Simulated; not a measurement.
# Ca started on a Sr site and Sr started on a Hf site in perovskite SrHfO3, 40 atoms, charge 0, part 2 of 2

unnamed code, PAW. The steps go on from the part before.

## (3) HSE06 on the final geometry

Input file in.yaml:

```yaml
crystal:
  lattice:
    - [8.211132, 0.000000, 0.000000]
    - [0.000000, 8.211132, 0.000000]
    - [0.000000, 0.000000, 8.211132]
  atoms:
    - { symbol: Sr, position: [0.007305, 0.989855, 0.026171] }
    - { symbol: Sr, position: [0.010607, 0.989904, 0.517589] }
    - { symbol: Sr, position: [0.978960, 0.506216, 0.976596] }
    - { symbol: Sr, position: [0.978422, 0.509999, 0.496609] }
    - { symbol: Sr, position: [0.521877, 0.003771, 0.010258] }
    - { symbol: Sr, position: [0.513966, 0.996296, 0.515788] }
    - { symbol: Sr, position: [0.479046, 0.499522, 0.978203] }
    - { symbol: Sr, position: [0.247504, 0.252163, 0.247538] }
    - { symbol: Ca, position: [0.477229, 0.485231, 0.491064] }
    - { symbol: Hf, position: [0.248375, 0.252755, 0.748191] }
    - { symbol: Hf, position: [0.248716, 0.746677, 0.253449] }
    - { symbol: Hf, position: [0.249421, 0.753438, 0.751983] }
    - { symbol: Hf, position: [0.750694, 0.250536, 0.251414] }
    - { symbol: Hf, position: [0.748727, 0.250319, 0.745747] }
    - { symbol: Hf, position: [0.745915, 0.742563, 0.252027] }
    - { symbol: Hf, position: [0.744065, 0.749809, 0.749857] }
    - { symbol: O, position: [0.213138, 0.326289, 0.977448] }
    - { symbol: O, position: [0.327863, 0.223203, 0.517176] }
    - { symbol: O, position: [0.215078, 0.704273, 0.000756] }
    - { symbol: O, position: [0.272032, 0.809110, 0.503142] }
    - { symbol: O, position: [0.797817, 0.217914, 0.993518] }
    - { symbol: O, position: [0.700905, 0.289413, 0.497142] }
    - { symbol: O, position: [0.777556, 0.779366, 0.000599] }
    - { symbol: O, position: [0.713570, 0.707431, 0.501182] }
    - { symbol: O, position: [0.980318, 0.171858, 0.287500] }
    - { symbol: O, position: [0.000527, 0.281477, 0.697095] }
    - { symbol: O, position: [0.996750, 0.783705, 0.281369] }
    - { symbol: O, position: [0.997255, 0.721144, 0.720651] }
    - { symbol: O, position: [0.522171, 0.281776, 0.176063] }
    - { symbol: O, position: [0.503631, 0.221535, 0.794066] }
    - { symbol: O, position: [0.499535, 0.700265, 0.221656] }
    - { symbol: O, position: [0.497832, 0.789439, 0.782899] }
    - { symbol: O, position: [0.286726, 0.978329, 0.185600] }
    - { symbol: O, position: [0.207851, 0.005104, 0.784650] }
    - { symbol: O, position: [0.232670, 0.518341, 0.341243] }
    - { symbol: O, position: [0.296356, 0.509887, 0.709528] }
    - { symbol: O, position: [0.700339, 0.992689, 0.273192] }
    - { symbol: O, position: [0.769516, 0.999646, 0.705472] }
    - { symbol: O, position: [0.808642, 0.495387, 0.228296] }
    - { symbol: O, position: [0.727657, 0.500075, 0.787593] }
  symmetry: { detect: false }
kpoints:
  mp_grid: { grid: [1, 1, 1], shift: [0.25, 0.25, 0.25] }
hamiltonian:
  xc: hse06
scf:
  occupations: { method: fermi_dirac, width: 0.01 }
output:
  forces: true
  eigenvalues: true
  populations: true
  eigenstates: { kpoints: [[0.25, 0.25, 0.25]], e_range: [-6.0, 6.0], localisation: true }
```

Launch:

```sh
dft run in.yaml --threads 8 --pin off --max-ram 13300MiB --runs-dir r --events-out ev --progress --plain
```

What it wrote:

```text
Pseudopotentials: kind: paw
Functional definition: HSE06
  parameter a = 0.25
  parameter omega = 0.11/bohr
  exchange = pbe_x - a*pbe_x_sr(omega) + a*exact_x_sr(omega)
  correlation = pbe_c
Crystal: 40 atoms, lattice volume = 553.617 Å³
Basis set: ecut = 420 eV, 10827 PW (Γ), exchange–correlation on 120×120×120 points (8 copies of the dense FFT grid, shifted against one another)
Bands: 250, of which v1, the nominal top of the filled ones, is band 208 counted from 1 (207 counted from 0)
Symmetry: 1 space group operations
k-points: 1
Non-local potential: Sr, projectors of the file, l = 0: 3, l = 1: 2, l = 2: 2
Non-local potential: Ca, projectors of the file, l = 0: 3, l = 1: 2, l = 2: 2
Non-local potential: Hf, projectors of the file, l = 0: 3, l = 1: 2, l = 2: 2, l = 3: 3
Non-local potential: O, projectors of the file, l = 0: 2, l = 1: 2, l = 2: 1
PAW form: soft (Blöchl's): semilocal exchange-correlation on the pseudo side does not see the compensation charge
PAW frozen core: Sr, regenerated for the run's functional, and the local potential with it (the file was generated under x = pbe(κ = 0.804, μ = 0.2195149727645171), c = pbe(β = 0.06672455060314922))
PAW frozen core: Ca, regenerated for the run's functional, and the local potential with it (the file was generated under x = pbe(κ = 0.804, μ = 0.2195149727645171), c = pbe(β = 0.06672455060314922))
PAW frozen core: Hf, regenerated for the run's functional, and the local potential with it (the file was generated under x = pbe(κ = 0.804, μ = 0.2195149727645171), c = pbe(β = 0.06672455060314922))
PAW frozen core: O, regenerated for the run's functional, and the local potential with it (the file was generated under x = pbe(κ = 0.804, μ = 0.2195149727645171), c = pbe(β = 0.06672455060314922))
PAW one-centre angular grid: Sr, 110 points (default); XC on 64 Gauss nodes
PAW one-centre angular grid: Ca, 110 points (default); XC on 64 Gauss nodes
PAW one-centre angular grid: Hf, 590 points (default); XC on 64 Gauss nodes
PAW one-centre angular grid: O, 110 points (default); XC on 96 Gauss nodes
Initial density: superposition of atomic densities (neutral atoms: chi_scale 0, normalization atom), corrected by the library's trained network
Initial wavefunctions: pseudopotential atomic-orbital guess
Functional: x = pbe(κ = 0.804, μ = 0.2195149727645171), c = pbe(β = 0.06672455060314922), warm-up for x = pbe(κ = 0.804, μ = 0.2195149727645171) + 0.25 (exact − pbe) at short range (hse, ω = 0.20786987370883472 Å⁻¹), c = pbe(β = 0.06672455060314922); HSE06 as pw.x's `hse` composes it (authors' and Libxc's form: `xc: wpbeh`)
SCF iter   1: F=—  HF=-153904.178661 eV  |F-HF|=—  |Δ(HF+E_count)|=         —  Δρ=1.61e-2  dr2=2.60e0  ethr=1.77e-3  ⟨swp⟩=18.0  Hψ=1231  notcnv=0
preconditioner: auto → none  [insulator: Δε(μ)=0.058 eV  Ē_g=16.865 eV  σ=0.010 eV  W_gap=0.89  n_scr=170 (ndim 8)  ℏωp=31.0 eV  f_vac=0.020  D(μ)=20.19/eV (n_scr^D=170)]
SCF iter   2: F=—  HF=-153905.961720 eV  |F-HF|=—  |Δ(HF+E_count)|=    1.78e0  Δρ=3.82e-2  dr2=1.32e1  ethr=6.25e-4  ⟨swp⟩=7.0  Hψ=789  notcnv=0  recentre
SCF iter   3: F=—  HF=-153903.829566 eV  |F-HF|=—  |Δ(HF+E_count)|=    2.13e0  Δρ=1.29e-2  dr2=1.38e0  ethr=6.25e-4  ⟨swp⟩=7.0  Hψ=734  notcnv=0
SCF iter   4: F=—  HF=-153903.902754 eV  |F-HF|=—  |Δ(HF+E_count)|=   7.32e-2  Δρ=1.72e-2  dr2=2.44e0  ethr=3.32e-4  ⟨swp⟩=6.0  Hψ=536  notcnv=0
SCF iter   5: F=—  HF=-153903.820615 eV  |F-HF|=—  |Δ(HF+E_count)|=   8.21e-2  Δρ=1.89e-2  dr2=3.18e0  ethr=3.32e-4  ⟨swp⟩=3.0  Hψ=501  notcnv=0
SCF iter   6: F=—  HF=-153903.776415 eV  |F-HF|=—  |Δ(HF+E_count)|=   4.42e-2  Δρ=1.79e-2  dr2=2.64e0  ethr=3.32e-4  ⟨swp⟩=2.0  Hψ=500  notcnv=0
SCF iter   7: F=—  HF=-153903.763538 eV  |F-HF|=—  |Δ(HF+E_count)|=   1.29e-2  Δρ=1.47e-2  dr2=1.91e0  ethr=3.32e-4  ⟨swp⟩=2.0  Hψ=500  notcnv=0
SCF iter   8: F=—  HF=-153903.733239 eV  |F-HF|=—  |Δ(HF+E_count)|=   3.03e-2  Δρ=9.58e-3  dr2=7.66e-1  ethr=3.32e-4  ⟨swp⟩=2.0  Hψ=500  notcnv=0
SCF iter   9: F=—  HF=-153903.734594 eV  |F-HF|=—  |Δ(HF+E_count)|=   1.35e-3  Δρ=1.10e-2  dr2=1.08e0  ethr=1.84e-4  ⟨swp⟩=2.0  Hψ=500  notcnv=0
SCF iter  10: F=—  HF=-153903.722145 eV  |F-HF|=—  |Δ(HF+E_count)|=   1.24e-2  Δρ=9.95e-3  dr2=9.17e-1  ethr=1.84e-4  ⟨swp⟩=2.0  Hψ=500  notcnv=0
iter 11 solved again at ethr=1.69e-5 eV; its pass at ethr=1.84e-4 eV (dr2=7.03e-2 eV) is discarded
SCF iter  11: F=—  HF=-153903.706725 eV  |F-HF|=—  |Δ(HF+E_count)|=   1.54e-2  Δρ=2.96e-3  dr2=7.14e-2  ethr=1.69e-5  ⟨swp⟩=6.0  Hψ=1028  notcnv=0  defer=10
SCF iter  12: F=—  HF=-153903.706847 eV  |F-HF|=—  |Δ(HF+E_count)|=   1.22e-4  Δρ=3.77e-3  dr2=1.30e-1  ethr=1.69e-5  ⟨swp⟩=5.0  Hψ=515  notcnv=0  defer=4
SCF iter  13: F=—  HF=-153903.704424 eV  |F-HF|=—  |Δ(HF+E_count)|=   2.42e-3  Δρ=1.13e-3  dr2=1.02e-2  ethr=1.69e-5  ⟨swp⟩=3.0  Hψ=499  notcnv=0  defer=2
SCF iter  14: F=—  HF=-153903.704392 eV  |F-HF|=—  |Δ(HF+E_count)|=   3.14e-5  Δρ=8.25e-4  dr2=4.77e-3  ethr=2.46e-6  ⟨swp⟩=5.0  Hψ=516  notcnv=0  defer=7
SCF iter  15: F=—  HF=-153903.704600 eV  |F-HF|=—  |Δ(HF+E_count)|=   2.08e-4  Δρ=1.60e-3  dr2=2.28e-2  ethr=1.15e-6  ⟨swp⟩=4.0  Hψ=489  notcnv=0  defer=5  recentre
SCF iter  16: F=—  HF=-153903.704202 eV  |F-HF|=—  |Δ(HF+E_count)|=   3.98e-4  Δρ=2.13e-4  dr2=2.07e-4  ethr=1.15e-6  ⟨swp⟩=4.0  Hψ=469  notcnv=0  defer=2
SCF iter  17: F=—  HF=-153903.704195 eV  |F-HF|=—  |Δ(HF+E_count)|=   6.80e-6  Δρ=2.43e-4  dr2=4.56e-4  ethr=4.98e-8  ⟨swp⟩=4.0  Hψ=467  notcnv=0  defer=2
SCF iter  18: F=—  HF=-153903.704190 eV  |F-HF|=—  |Δ(HF+E_count)|=   5.49e-6  Δρ=2.09e-4  dr2=3.86e-4  ethr=4.98e-8  ⟨swp⟩=3.0  Hψ=462  notcnv=0  defer=1
SCF iter  19: F=—  HF=-153903.704185 eV  |F-HF|=—  |Δ(HF+E_count)|=   5.10e-6  Δρ=9.16e-5  dr2=6.99e-5  ethr=4.98e-8  ⟨swp⟩=2.0  Hψ=461  notcnv=0
Initial density: handed on by an earlier stage of this run
Initial wavefunctions: those handed on with the density
Functional: x = pbe(κ = 0.804, μ = 0.2195149727645171) + 0.25 (exact − pbe) at short range (hse, ω = 0.20786987370883472 Å⁻¹), c = pbe(β = 0.06672455060314922); HSE06 as pw.x's `hse` composes it (authors' and Libxc's form: `xc: wpbeh`)
Exchange kernel: α = 0.2500, screened, ω = 0.2079 Å⁻¹, Wigner–Seitz truncation, v(0) = 795.0058 eV·Å³, q-mesh 1×1×1, nearest image of the exchange supercell L = 8.21 Å, pair-density grid 40×40×40, without the augmentation charges, whose exchange is taken in its separable form (sized by the pseudopotential files, 54×54×54 at the most)
Frozen-core exchange: fock
eigensolver tolerance schedule calibrated: the retry pair's looser diagonalisation under-reported the residual by θ = 0.32 (0.10/decade); ethr = c·dr2/N_el runs at the constant in force after the calibration composes with the one it found (an armed cap, an earlier calibration), c = 9.4e-2
[... from here the SCF cycle lines were not kept, up to the last twenty ...]
preconditioner: auto → none  [insulator: Δε(μ)=0.292 eV  Ē_g=19.764 eV  σ=0.010 eV  W_gap=1.00  n_scr=170 (ndim 8)  ℏωp=30.9 eV  f_vac=0.017  D(μ)=0.00/eV (n_scr^D=0)]
hybrid outer 1: dexx = +1.653e-1 eV, tail = 2.09e-1 eV
preconditioner: auto → none  [insulator: Δε(μ)=0.376 eV  Ē_g=19.611 eV  σ=0.010 eV  W_gap=1.00  n_scr=170 (ndim 8)  ℏωp=30.9 eV  f_vac=0.022  D(μ)=0.00/eV (n_scr^D=0)]
hybrid outer 2: dexx = +3.854e-3 eV, tail = 5.74e-4 eV, Δε = 4.44e-2 eV (about 5.32e-3 eV left of the loop's levels), ΔF = 3.86e-2 eV/Å (tail 5.04e-2)
preconditioner: auto → none  [insulator: Δε(μ)=0.382 eV  Ē_g=19.600 eV  σ=0.010 eV  W_gap=1.00  n_scr=170 (ndim 8)  ℏωp=30.9 eV  f_vac=0.023  D(μ)=0.00/eV (n_scr^D=0)]
Mixer restart at iter 12: flushing history
SCF 4 stopped early in 19 iterations: F = -153922.601828 eV  dr2 = 2.85e-7
  Residual-converged pass: ⟨swp⟩=3.0  Hψ=471  notcnv=0  max |occ|·‖R‖ = 5.4e-6 eV (tolerance 6.7e-6 eV)  dr2=2.85e-7  dr2_onsite=8.75e-9  max |Δocc| = 6.7e-17
hybrid outer 3: dexx = +2.623e-4 eV, tail = 1.41e-6 eV, Δε = 6.61e-3 eV (about 5.84e-4 eV left of the loop's levels), ΔF = 1.06e-2 eV/Å (tail 1.91e-3)
SCF iter   1: F=—  HF=-153922.601836 eV  |F-HF|=—  |Δ(HF+E_count)|=         —  Δρ=8.72e-6  dr2=1.03e-6  ethr=1.39e-9  ⟨swp⟩=10.0  Hψ=612  notcnv=0
preconditioner: auto → none  [insulator: Δε(μ)=0.382 eV  Ē_g=19.601 eV  σ=0.010 eV  W_gap=1.00  n_scr=170 (ndim 8)  ℏωp=30.9 eV  f_vac=0.023  D(μ)=0.00/eV (n_scr^D=0)]
SCF iter   2: F=—  HF=-153922.601835 eV  |F-HF|=—  |Δ(HF+E_count)|=   1.01e-6  Δρ=3.71e-5  dr2=1.75e-5  ethr=1.58e-10  ⟨swp⟩=6.0  Hψ=616  notcnv=0  recentre
SCF iter   3: F=—  HF=-153922.601836 eV  |F-HF|=—  |Δ(HF+E_count)|=   1.13e-6  Δρ=4.33e-6  dr2=3.89e-7  ethr=1.58e-10  ⟨swp⟩=4.0  Hψ=562  notcnv=0
SCF iter   4: F=—  HF=-153922.601836 eV  |F-HF|=—  |Δ(HF+E_count)|=   2.35e-7  Δρ=5.53e-6  dr2=4.36e-7  ethr=3.50e-11  ⟨swp⟩=7.0  Hψ=555  notcnv=0
SCF iter   5: F=—  HF=-153922.601836 eV  |F-HF|=—  |Δ(HF+E_count)|=   6.45e-8  Δρ=1.47e-5  dr2=2.63e-6  ethr=3.50e-11  ⟨swp⟩=7.0  Hψ=610  notcnv=0  recentre
SCF iter   6: F=—  HF=-153922.601837 eV  |F-HF|=—  |Δ(HF+E_count)|=   3.78e-7  Δρ=7.40e-6  dr2=5.13e-7  ethr=3.50e-11  ⟨swp⟩=6.0  Hψ=568  notcnv=0
SCF iter   7: F=—  HF=-153922.601837 eV  |F-HF|=—  |Δ(HF+E_count)|=   1.88e-7  Δρ=5.96e-6  dr2=1.98e-7  ethr=3.50e-11  ⟨swp⟩=7.0  Hψ=621  notcnv=0
SCF iter   8: F=—  HF=-153922.601837 eV  |F-HF|=—  |Δ(HF+E_count)|=   2.88e-9  Δρ=2.07e-6  dr2=3.24e-8  ethr=3.49e-11  ⟨swp⟩=4.0  Hψ=485  notcnv=0  defer=4
SCF iter   9: F=—  HF=-153922.601837 eV  |F-HF|=—  |Δ(HF+E_count)|=   1.72e-9  Δρ=6.97e-7  dr2=4.92e-9  ethr=5.89e-12 (applied; sched 5.60e-12)  ⟨swp⟩=7.0  Hψ=497  notcnv=0
SCF iter  10: F=—  HF=-153922.601837 eV  |F-HF|=—  |Δ(HF+E_count)|=  9.60e-10  Δρ=5.97e-7  dr2=4.13e-9  ethr=5.43e-12 (applied; sched 1.00e-12)  ⟨swp⟩=2.0  Hψ=458  notcnv=0
SCF iter  11: F=—  HF=-153922.601837 eV  |F-HF|=—  |Δ(HF+E_count)|=   1.19e-9  Δρ=5.89e-7  dr2=2.74e-9  ethr=5.43e-12 (applied; sched 1.00e-12)  ⟨swp⟩=2.0  Hψ=458  notcnv=0
SCF iter  12: F=—  HF=-153922.601837 eV  |F-HF|=—  |Δ(HF+E_count)|=  8.73e-11  Δρ=3.18e-7  dr2=8.08e-10  ethr=5.47e-12 (applied; sched 1.00e-12)  ⟨swp⟩=5.0  Hψ=462  notcnv=0
SCF iter  13: F=—  HF=-153922.601837 eV  |F-HF|=—  |Δ(HF+E_count)|=  1.46e-10  Δρ=1.91e-7  dr2=3.50e-10  ethr=5.43e-12 (applied; sched 1.00e-12)  ⟨swp⟩=2.0  Hψ=458  notcnv=0
SCF iter  14: F=-153922.601837 eV  HF=-153922.601837 eV  |F-HF|=1.16e-10  |Δ(HF+E_count)|=  5.82e-11  Δρ=1.13e-7  dr2=1.24e-10  ethr=5.47e-12 (applied; sched 1.00e-12)  ⟨swp⟩=5.0  Hψ=462  notcnv=0
SCF 5 converged in 14 iterations: F = -153922.601837 eV  dr2 = 1.24e-10
  Residual-converged pass: ⟨swp⟩=3.0  Hψ=532  notcnv=0  max |occ|·‖R‖ = 2.2e-7 eV (tolerance 2.7e-7 eV)  dr2=1.27e-10  dr2_onsite=3.02e-12  max |Δocc| = 1.1e-17
hybrid outer 4: dexx = +4.671e-6 eV, tail = 2.94e-8 eV, Δε = 3.29e-4 eV (about 3.36e-5 eV left of the loop's levels), ΔF = 1.90e-3 eV/Å (tail 4.27e-4)
WARN: the filled states extend beyond the cell (their overlap across the Brillouin zone is 0.248, against 0 in a metal and nearly 1 for localised states). With one k-point a hybrid's gap, moments and forces can then be wrong. Use a denser k-mesh, or a larger cell for a defect
NSCF: frozen V_eff on 1 k-points
hybrid SCF converged: 4 outer / 55 inner (+29 warm-up), last move |dexx| = 4.67e-6 eV, tail = 2.94e-8 eV
Free energy (F): -153922.601837 eV
Harris-Foulkes:  -153922.601837 eV  (|F-HF|=1.16e-10)
Internal energy: -153922.601837 eV  (E = F + TS)
E sigma→0 (E₀):  -153922.601837 eV
Fermi energy:    9.388323 eV
--- Per-component energies (eV) ---
  E_band       = -2062.292967
  E_kinetic    = 9419.021280
  E_local      = -60521.046017  (includes V_loc(G=0)·N_el)
  E_nonlocal   = -6000.940619
  E_hartree    = 26380.088759
  E_xc         = -4307.149234
  E_vxc        = -4453.054380  (∫ρ·V_xc dr)
  E_exx        = -1490.926083  (= α·E_x^exact, valence–valence)
  E_paw        = -74243.582420  (= ΣΔE_a)
  E_vpaw       = 9715.343107  (= ΣTr[D̂ρ^β])
  E_aug_tail   = 0.058303  (compensation charges beyond the density's cutoff)
  E_ewald      = -43162.421775
  E_core_change = 4.295969  (= ΣΔE_core)
  E_smearing   = -0.000000  (= −TS)
  E_closure    = -0.000001  (closes the sum)
  Σ components = -153922.601837   (vs F -153922.601837, Δ=0.00e0)
--- Forces (eV/Å), atoms counted from 1 ---
  atom   1  Sr    -0.00328036    -0.02140003    -0.04161454
  atom   2  Sr    -0.01532405    -0.02725065    -0.00068262
  atom   3  Sr     0.02891201     0.02692898     0.00920220
  atom   4  Sr     0.01087281     0.00671731     0.02030558
  atom   5  Sr    -0.00718752    -0.03111855    -0.04740429
  atom   6  Sr    -0.00503795    -0.01865778    -0.00564978
  atom   7  Sr     0.00724610     0.02990826    -0.02138310
  atom   8  Sr     0.01158705     0.06450316     0.01111182
  atom   9  Ca     0.04813945     0.04108910     0.02551981
  atom  10  Hf     0.06691455     0.11418825     0.08080265
  atom  11  Hf    -0.00346747    -0.01578992     0.00278405
  atom  12  Hf     0.00884213    -0.07023122     0.01511727
  atom  13  Hf    -0.01628192    -0.01867284     0.00760639
  atom  14  Hf    -0.05639132     0.00662705    -0.03771308
  atom  15  Hf     0.03077202     0.00355798     0.00848020
  atom  16  Hf     0.00677778    -0.00892763    -0.00469141
  atom  17  O     -0.01144745    -0.11951999     0.03741718
  atom  18  O     -0.06197477    -0.04197669    -0.06849102
  atom  19  O      0.00169029     0.02084211     0.06190124
  atom  20  O      0.01579483    -0.01463652    -0.07230375
  atom  21  O     -0.02096806     0.02587873     0.04314739
  atom  22  O      0.02969070    -0.02639360    -0.03814997
  atom  23  O     -0.01552229    -0.01550737     0.00657281
  atom  24  O     -0.01883317     0.02575369    -0.00495128
  atom  25  O     -0.00378139     0.06252826    -0.00492846
  atom  26  O      0.02943738    -0.02884418     0.01010305
  atom  27  O      0.02310563    -0.01175098    -0.00987387
  atom  28  O     -0.00594356     0.02783374     0.00121912
  atom  29  O      0.03196443    -0.01728346     0.08520498
  atom  30  O     -0.01181025     0.00805495    -0.03365840
  atom  31  O     -0.03823645     0.01820581     0.02255403
  atom  32  O      0.00689825    -0.02450946    -0.00719628
  atom  33  O     -0.02905560     0.04808037     0.05462515
  atom  34  O      0.01530534     0.05992156    -0.00847516
  atom  35  O     -0.02304174    -0.05394078    -0.11479979
  atom  36  O     -0.01023411    -0.01196133     0.00027427
  atom  37  O      0.01036575     0.03550764     0.00064828
  atom  38  O     -0.00256324     0.02001361     0.02982071
  atom  39  O     -0.03230898    -0.04954703     0.00483706
  atom  40  O      0.00837152    -0.01818482    -0.01727288
  max |Σ_I F_I| component: 3.57e-5 eV/Å
--- Band table (eV) ---
  k-point 0: bands = [... 196 lower levels ..., "8.5401", "8.5551", "8.6068", "8.6426", "8.7005", "8.7669", "8.7826", "8.8125", "8.8885", "8.9370", "9.1333", "9.1972", "9.5795", "15.5074", "15.5905", "15.7267", "16.1275", "16.1998", "16.2732", "16.5222", "16.5678", "16.6772", "16.8039", "16.8626", ... 30 higher levels ...]
--- Löwdin populations: 40 sites ---
  site symbol       q [e]
     0     Sr      8.2376
     1     Sr      8.2372
     2     Sr      8.2349
     3     Sr      8.2346
     4     Sr      8.2378
     5     Sr      8.2341
     6     Sr      8.2357
     7     Sr      8.2387
     8     Ca      8.2665
     9     Hf     24.6650
    10     Hf     24.6624
    11     Hf     24.6372
    12     Hf     24.6691
    13     Hf     24.6407
    14     Hf     24.6422
    15     Hf     24.6616
    16      O      7.0030
    17      O      6.9955
    18      O      6.9180
    19      O      6.9023
    20      O      6.8854
    21      O      6.9248
    22      O      6.9370
    23      O      6.9158
    24      O      7.0003
    25      O      6.9225
    26      O      6.9399
    27      O      6.9452
    28      O      6.9688
    29      O      6.8981
    30      O      6.8743
    31      O      6.9129
    32      O      6.9861
    33      O      6.9126
    34      O      7.0062
    35      O      6.9418
    36      O      6.9159
    37      O      6.9363
    38      O      6.9257
    39      O      6.9269
  spilling = 0.006657 (of n_electrons = 416.000000)
```

Run time: 98 s. Hardware: 8 threads of AMD EPYC 9R45, shared host; peak memory 3 GiB.

The program warns that the k points sampled are too few to trust the gap.

Spacing of the frontier levels at the single k point (¼, ¼, ¼): 0.38 eV (9.197 to 9.579 eV).

The states next to the gap (eigenstates.tsv), from the top filled level:

```csv
level (eV),spin,filling,atoms sharing it,main element,its share,largest atom
-0.43,both,2.00,16.5,O,0.94,O36 (0.13)
-0.41,both,2.00,17.4,O,0.94,O33 (0.13)
-0.38,both,2.00,23.0,O,0.95,–
-0.31,both,2.00,18.5,O,0.96,–
-0.26,both,2.00,17.5,O,0.95,O36 (0.12)
-0.06,both,2.00,16.6,O,0.93,O25 (0.10)
0.00,both,2.00,13.8,O,0.93,O18 (0.14)
0.38,both,0.00,13.7,O,0.93,O29 (0.11)
```

On these atoms HSE06 leaves forces up to 0.16 eV/Å (on Hf10), as they were relaxed at another level of theory (and may have been on other k points).

## (4) Summary of results

This closing draws on all 2 parts.

```
             level                  time  top filled to lowest empty (eV)
PBEsol, relaxation  60 s (8 CPU threads)                             none
             HSE06  98 s (8 CPU threads)                             0.38
```

```
     quantity                              value
   relaxation  19 recorded steps, 5.61 eV gained
largest shift                       0.77 Å (O35)
```

**Reading.** The relaxation lowers the energy by 5.61 eV; the largest shift is 0.77 Å (O35). PBEsol leaves levels partly filled (a spacing under the smearing width does that too), while HSE06 opens a spacing of 0.38 eV.
